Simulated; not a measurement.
# Ba³⁺ in [Kr] 4d9.75 5s2 5p5 6s0.25: an all-electron calculation

Aim: the levels, the sizes of the orbitals and the parts of the energy of the barium ion Ba3+.

The numbers are computed with a radial shooting solver on a logarithmic mesh, Libxc functionals (scalar-relativistic Kohn-Sham, exchange-only PBE, spin-unpolarised, spherical densities, finite nucleus), except any that are marked as measured or tabulated.

## Step 1: What is computed

* element: barium (Z = 56)
* charge: +3
* electrons: 53
* configuration: [Kr] 4d9.75 5s2 5p5 6s0.25
* nuclear rms radius: 4.8378 fm

In the logs a row gives level, spin channel, occupation and eigenvalue; Etot, Ekin, Encl (electron-nucleus), Eh (Hartree) and Exc are energies, all in hartree; err is the last residual, it the number of iterations.

## Step 2: Self-consistent calculation

The run's settings:

```text
Z 56
configuration [Kr] 4d9.75 5s2 5p5 6s0.25 5d0 6p0 7s0
relativity scalar-relativistic
functional pbe,
spin unpolarised
nucleus finite rms 4.8378 fm
c 137.035999084
```

Standard output:

```text
1s      1   2.0000       -1370.27519006
2s      1   2.0000        -217.49035790
2p      1   6.0000        -195.15186580
3s      1   2.0000         -46.73088517
3p      1   6.0000         -39.56910102
3d      1  10.0000         -29.16562421
4s      1   2.0000          -9.98287875
4p      1   6.0000          -7.66814368
4d      1   9.7500          -4.30445386
5s      1   2.0000          -2.14203246
5p      1   5.0000          -1.55777997
6s      1   0.2500          -0.73741562
5d      1   0.0000          -0.82393142
6p      1   0.0000          -0.58631090
7s      1   0.0000          -0.36747463
Etot -8129.5261861647
Ekin 8584.39251005676
Encl -19619.98405791221
Eh 3099.6237293685126
Exc -193.55836767776225
err 3.4027494293839608e-09
it 14
```

## Step 3: Radial structure

Sizes of the orbitals, from the radial functions (bohr):

| level | occupation | energy (eV) | <r> | outermost maximum (interpolated) | 90 % within | nodes |
| --- | --- | --- | --- | --- | --- | --- |
| 1s | 2 | -37287 | 0.02558 | 0.0164 | 0.0461 | 0 |
| 2s | 2 | -5918.2 | 0.1098 | 0.0929 | 0.170 | 1 |
| 2p | 6 | -5310.4 | 0.09619 | 0.0746 | 0.157 | 0 |
| 3s | 2 | -1271.6 | 0.2920 | 0.266 | 0.429 | 2 |
| 3p | 6 | -1076.7 | 0.2899 | 0.261 | 0.435 | 1 |
| 3d | 10 | -793.64 | 0.2665 | 0.215 | 0.417 | 0 |
| 4s | 2 | -271.65 | 0.6729 | 0.625 | 0.967 | 3 |
| 4p | 6 | -208.66 | 0.7139 | 0.653 | 1.04 | 2 |
| 4d | 9.75 | -117.13 | 0.7959 | 0.694 | 1.20 | 1 |
| 5s | 2 | -58.288 | 1.591 | 1.45 | 2.28 | 4 |
| 5p | 5 | -42.389 | 1.820 | 1.63 | 2.63 | 3 |
| 5d | 0 | -22.420 | 2.509 | 2.14 | 3.73 | 2 |
| 6s | 0.25 | -20.066 | 3.572 | 3.35 | 5.02 | 5 |
| 6p | 0 | -15.954 | 4.130 | 3.90 | 5.81 | 4 |

Radial density 4πr²ρ:

| r (bohr) | 4πr²ρ (e/bohr) |
| --- | --- |
| 0.00104 | 2.589 |
| 0.00164 | 5.562 |
| 0.00259 | 11.49 |
| 0.00409 | 22.32 |
| 0.00645 | 39.36 |
| 0.0102 | 59.78 |
| 0.0161 | 72.81 |
| 0.0253 | 68.68 |
| 0.0400 | 65.85 |
| 0.0631 | 89.08 |
| 0.0995 | 88.22 |
| 0.156 | 69.69 |
| 0.246 | 79.91 |
| 0.388 | 34.23 |
| 0.612 | 32.78 |
| 0.965 | 16.11 |
| 1.52 | 6.752 |
| 2.40 | 2.098 |
| 3.79 | 0.1782 |
| 5.98 | 0.009878 |

Slater integrals of the outer shells (eV):

| integral | shells | value |
| --- | --- | --- |
| F0 | 6s, 6s | 6.839 |
| F0 | 6s, 5p | 8.270 |
| G1 | 6s, 5p | 0.787 |
| F0 | 6s, 5s | 8.433 |
| G0 | 6s, 5s | 0.465 |
| F0 | 6s, 4d | 9.005 |
| G2 | 6s, 4d | 0.334 |
| F0 | 6s, 5d | 7.752 |
| G2 | 6s, 5d | 2.144 |
| F0 | 5p, 5p | 13.452 |

X-ray form factor f at sin θ/λ (1/Å): 0.05: 52.26, 0.15: 47.49, 0.25: 41.39, 0.4: 33.80, 0.6: 26.63, 1: 18.22, 1.5: 13.13.

## Step 4: Summary of results

| quantity | value |
| --- | --- |
| total energy | -8129.5262 hartree |
| exchange-correlation share of it | 2.38 % |
| −T/E | 1.0560 |
| highest occupied level | 6s, -20.066 eV |
| most extended occupied level | 6s, <r> = 3.57 bohr |
| radius at density 0.001 e/bohr³ | 3.78 bohr |
| maxima of the radial density | 4 |

What this shows: The radial density shows 4 maxima for 6 occupied principal shells; where shells overlap, one shows as a shoulder or not at all. −T/E is 1.056: with relativity the kinetic term as defined here no longer equals −E. This is not the tabulated ground configuration, so its levels and sizes aren't those of the ground state, and no measured value stands beside it.

The run behind this took 0.12 s on one thread (processor not recorded).
